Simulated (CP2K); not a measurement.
# Si3H6Cl (SMILES [SiH3][Si]([SiH3])Cl) at PM3

What is the energy difference between two shapes of Si3H6Cl at PM3? 

The results are computed with CP2K 2026.2.

2 further runs of the same task are left out: 1 that didn't finish, 1 set aside as unsound or not needed.

## Step 1: The system as given

Si3H6Cl has 10 atoms, charge 0, and is taken as a doublet. SMILES: `[SiH3][Si]([SiH3])Cl`. Geometry: relaxed at GFN2-xTB.

Bond lengths: Si1–Si2 2.316 Å, Si2–Si3 2.316 Å, Si2–Cl4 2.091 Å, Si1–H5 1.467 Å, Si1–H6 1.467 Å, Si1–H7 1.471 Å, Si3–H8 1.468 Å, Si3–H9 1.469 Å, Si3–H10 1.467 Å. Some angles: Si1–Si2–Si3 127.6°, Si1–Si2–Cl4 106.5°, Si3–Si2–Cl4 106.5°, Si2–Si1–H5 111.3°, Si2–Si1–H6 106.4°, Si2–Si1–H7 119.2°, Si2–Si3–H8 111.3°, Si2–Si3–H9 119.0°, Si2–Si3–H10 106.4°, H5–Si1–H6 107.8°.

## Step 2: Energy and gradient at PM3

File qs.inp:

```
&FORCE_EVAL
   METHOD Quickstep
   &DFT
      MULTIPLICITY 2
      UKS T
      &QS
         METHOD PM3
         EPS_DEFAULT 1.0E-10
         &SE
            &COULOMB
               CUTOFF [angstrom] 50
               RC_RANGE [angstrom] 0
            &END COULOMB
            &EXCHANGE
               CUTOFF [angstrom] 50
               RC_RANGE [angstrom] 0
            &END EXCHANGE
         &END SE
      &END QS
      &POISSON
         PERIODIC NONE
         POISSON_SOLVER ANALYTIC
      &END POISSON
      &SCF
         SCF_GUESS ATOMIC
         EPS_SCF 1.0E-07
         MAX_SCF 80
         ADDED_MOS 4
         &DIAGONALIZATION
            ALGORITHM STANDARD
         &END DIAGONALIZATION
         &MIXING
            METHOD DIRECT_P_MIXING
            ALPHA 0.4
         &END MIXING
      &END SCF
      &PRINT
         &MOMENTS
            PERIODIC F
            REFERENCE COM
            MAX_MOMENT 1
         &END MOMENTS
         &MO ON
            ENERGIES T
            OCCUPATION_NUMBERS T
            NDIGITS 6
            &EACH
               QS_SCF 0
            &END EACH
            ADD_LAST NUMERIC
         &END MO
         &HIRSHFELD OFF
         &END HIRSHFELD
      &END PRINT
   &END DFT
   &SUBSYS
      &CELL
         ABC 16.5 17 16.6
         PERIODIC NONE
      &END CELL
      &COORD
         UNIT bohr
         Si    -1.5582115     2.9248047    -2.1469556
         Si    -1.2838988    -0.9366428    -0.1066939
         Si     1.8414814    -2.2871733     2.6428954
         Cl    -1.5907526    -3.7088899    -2.9065500
         H     -4.0668040     3.2961170    -3.2684892
         H     -1.2066090     4.8645141    -0.1979677
         H      0.2542627     3.5200495    -4.1681689
         H      1.0637457    -4.5718333     4.0095642
         H      4.3707287    -2.8421859     1.6403012
         H      2.1760763    -0.2587224     4.5020646
      &END COORD
      &TOPOLOGY
         &CENTER_COORDINATES
         &END CENTER_COORDINATES
      &END TOPOLOGY
   &END SUBSYS
   &PRINT
      &FORCES ON
      &END FORCES
   &END PRINT
&END FORCE_EVAL
&GLOBAL
   PROJECT qs
   RUN_TYPE ENERGY_FORCE
   PRINT_LEVEL MEDIUM
&END GLOBAL
```

Launch:

```console
OMP_NUM_THREADS=1 cp2k.psmp -i qs.inp > qs.out 2>&1
```

The log of the run:

```text
CP2K| version string:                                       CP2K version 2026.2
[...]
 GLOBAL| Method name                                                        CP2K
[...]
 GLOBAL| Run type                                                   ENERGY_FORCE
[...]
                             - Atoms:                                         10
[...]
                             - Spherical basis functions:                     22
[...]
 Number of electrons:                                                         13
[...]
     1 P_Mix/Diag. 0.40E+00    0.0     0.42338285       -19.0716598084 -1.91E+01
[...]
    30 DIIS/Diag.  0.48E-07    0.0     0.00000009       -22.9930255835 -6.39E-14
  *** SCF run converged in    30 steps ***
  Core-core repulsion energy [eV]:                           1032.62778403442144
  Core Hamiltonian energy [eV]:                              -894.70507190490639
  Two-electron integral energy [eV]:                        -1527.18951461189658
  Electronic energy [eV]:                                   -1658.29982921085457
  Total energy [eV]:                                         -625.67204517643313
  Atomic reference energy [eV]:                               625.91348422106068
  Heat of formation [kcal/mol]:                                 5.56771707825196
[...]
 SE_DIPOLE| Moment [Debye]         -0.57685965      -1.29819323      -1.01119586
 SE_DIPOLE| Derivative [a.u.]       0.00000000       0.00000000       0.00000000
 ENERGY| Total FORCE_EVAL ( QS ) energy [hartree]            -22.993025583507265
 FORCES| Atomic forces [hartree/bohr]
 FORCES|   Atom     x               y               z               |f|
 FORCES|      1  1.42818221E-03  1.28236376E-02 -1.45472417E-04   1.29037417E-02
 FORCES|      2 -5.08325293E-03 -1.81742225E-02 -1.61450486E-02   2.48355475E-02
 FORCES|      3  8.04426593E-03  2.28965832E-03  9.62846963E-03   1.27538299E-02
 FORCES|      4 -2.16913928E-03  3.80481445E-03  5.68871803E-03   7.17936564E-03
 FORCES|      5 -6.28610224E-03 -2.15790313E-03 -6.97228056E-04   6.68264575E-03
 FORCES|      6  6.97929827E-05  4.51338267E-03  4.41269481E-03   6.31247730E-03
 FORCES|      7  5.15542665E-03 -3.03784054E-03 -2.89649433E-03   6.64805073E-03
 FORCES|      8 -4.77258492E-03 -4.30080540E-03  1.43291226E-03   6.58238038E-03
 FORCES|      9  3.25583610E-03  4.64504039E-05 -6.03937142E-03   6.86124140E-03
 FORCES|     10  3.57575486E-04  4.19282812E-03  4.76082011E-03   6.35398111E-03
 FORCES| Sum     1.11022302E-16 -2.08166817E-16 -2.01227923E-16
 FORCES| Total atomic force                                       3.10083944E-16
[...]
```

Wall time 0.26 s (1 thread of Arm Neoverse V2, shared host).

## Step 3: The distorted shape, same level

File molecule.inp:

```
&GLOBAL
 PROJECT molecule
 RUN_TYPE ENERGY_FORCE
 PRINT_LEVEL MEDIUM
&END GLOBAL

&FORCE_EVAL
 METHOD QS
 &DFT
  MULTIPLICITY 2
  UKS T
  &QS
   METHOD PM3
   EPS_DEFAULT 1.0E-10
   &SE
    &COULOMB
     CUTOFF [angstrom] 50
     RC_RANGE [angstrom] 0
    &END COULOMB
    &EXCHANGE
     CUTOFF [angstrom] 50
     RC_RANGE [angstrom] 0
    &END EXCHANGE
   &END SE
  &END QS
  &POISSON
   PERIODIC NONE
   POISSON_SOLVER ANALYTIC
  &END POISSON
  &SCF
   SCF_GUESS ATOMIC
   EPS_SCF 1.0E-07
   MAX_SCF 80
   ADDED_MOS 4
   &DIAGONALIZATION
    ALGORITHM STANDARD
   &END DIAGONALIZATION
   &MIXING
    METHOD DIRECT_P_MIXING
    ALPHA 0.4
   &END MIXING
  &END SCF
  &PRINT
   &MOMENTS
    PERIODIC F
    REFERENCE COM
    MAX_MOMENT 1
   &END MOMENTS
   &MO ON
    ENERGIES T
    OCCUPATION_NUMBERS T
    NDIGITS 6
    &EACH
     QS_SCF 0
    &END EACH
    ADD_LAST NUMERIC
   &END MO
   &HIRSHFELD OFF
   &END HIRSHFELD
  &END PRINT
 &END DFT
 &SUBSYS
  &CELL
   ABC 16.5 16.9 16.6
   PERIODIC NONE
  &END CELL
  &COORD
   UNIT bohr
   Si    -1.7641557     3.0783828    -2.2012286
   Si    -1.3498786    -0.9371794    -0.0201993
   Si     1.8770272    -2.1829379     2.6477784
   Cl    -1.4992445    -3.7921644    -2.9036681
   H     -4.1611731     3.2474150    -3.2241336
   H     -1.1404629     4.6734514    -0.1538521
   H      0.1788531     3.5242466    -4.2723873
   H      1.0562190    -4.6735724     3.9097791
   H      4.3883258    -2.7573599     1.6333073
   H      2.2550083    -0.4052688     4.4201393
  &END COORD
  &TOPOLOGY
   &CENTER_COORDINATES
   &END CENTER_COORDINATES
  &END TOPOLOGY
 &END SUBSYS
 &PRINT
  &FORCES ON
  &END FORCES
 &END PRINT
&END FORCE_EVAL
```

Launch:

```console
OMP_NUM_THREADS=1 cp2k.psmp molecule.inp > molecule.out
```

The log of the run:

```text
CP2K| version string:                                       CP2K version 2026.2
[...]
 GLOBAL| Method name                                                        CP2K
[...]
 GLOBAL| Run type                                                   ENERGY_FORCE
[...]
                             - Atoms:                                         10
[...]
                             - Spherical basis functions:                     22
[...]
 Number of electrons:                                                         13
[...]
     1 P_Mix/Diag. 0.40E+00    0.0     0.42576987       -19.0667690349 -1.91E+01
[...]
    35 DIIS/Diag.  0.70E-07    0.0     0.00000008       -22.9822458935 -8.88E-14
  *** SCF run converged in    35 steps ***
  Core-core repulsion energy [eV]:                           1027.13459526244878
  Core Hamiltonian energy [eV]:                              -894.84513802015033
  Two-electron integral energy [eV]:                        -1515.33634427219386
  Electronic energy [eV]:                                   -1652.51331015624737
  Total energy [eV]:                                         -625.37871489379847
  Atomic reference energy [eV]:                               625.91348422106068
  Heat of formation [kcal/mol]:                                12.33207462743126
[...]
 SE_DIPOLE| Moment [Debye]         -0.36128933      -1.89395083      -1.10493047
 SE_DIPOLE| Derivative [a.u.]       0.00000000       0.00000000       0.00000000
 ENERGY| Total FORCE_EVAL ( QS ) energy [hartree]            -22.982245893500252
 FORCES| Atomic forces [hartree/bohr]
 FORCES|   Atom     x               y               z               |f|
 FORCES|      1  2.79800198E-02 -1.67661435E-02 -1.93420303E-03   3.26760802E-02
 FORCES|      2 -5.55484178E-03 -7.90278326E-03 -3.04405367E-02   3.19364451E-02
 FORCES|      3 -8.74706238E-05 -2.99245320E-02  1.69555715E-03   2.99726572E-02
 FORCES|      4 -2.21444056E-03  8.56823347E-03  1.08795154E-02   1.40243441E-02
 FORCES|      5 -2.08951268E-02  3.59992704E-03 -5.48962112E-03   2.19020944E-02
 FORCES|      6 -1.24368913E-03  1.52379713E-02  1.10321422E-02   1.88534000E-02
 FORCES|      7 -4.81391795E-03 -3.93480166E-03  5.68274199E-03   8.42318388E-03
 FORCES|      8  6.09909518E-04  1.14554764E-02 -5.05967931E-03   1.25379537E-02
 FORCES|      9  4.08558969E-03 -1.41971090E-04 -7.83584414E-03   8.83813625E-03
 FORCES|     10  2.13396783E-03  1.98086234E-02  2.14699276E-02   2.92898134E-02
 FORCES| Sum    -1.90819582E-17 -4.71844785E-16  4.16333634E-16
 FORCES| Total atomic force                                       6.29551680E-16
[...]
```

Wall time 0.26 s (1 thread of Arm Neoverse V2, shared host).

## Step 4: Results

At PM3:

```
                                                  quantity          value
                                 first shape: total energy   -22.99303 Eh
                                first shape: dipole moment         1.74 D
           first shape: HOMO energy (highest over α and β)       -8.02 eV
            first shape: LUMO energy (lowest over α and β)       -2.51 eV
    first shape: heat of formation at this unrelaxed shape   5.6 kcal/mol
                     first shape: largest force on an atom     1.277 eV/Å
                             distorted shape: total energy   -22.98225 Eh
                            distorted shape: dipole moment         2.22 D
       distorted shape: HOMO energy (highest over α and β)       -8.02 eV
        distorted shape: LUMO energy (lowest over α and β)       -2.52 eV
distorted shape: heat of formation at this unrelaxed shape  12.3 kcal/mol
                 distorted shape: largest force on an atom     1.680 eV/Å
                    energy change with the atoms displaced       0.293 eV
```

With the atoms displaced the energy rises by 0.29 eV (6.8 kcal/mol). The first shape isn't relaxed at this level, so the change isn't measured from a minimum. The largest force (first shape) is 1.28 eV/Å: the shape isn't a stationary point for this species at this level.
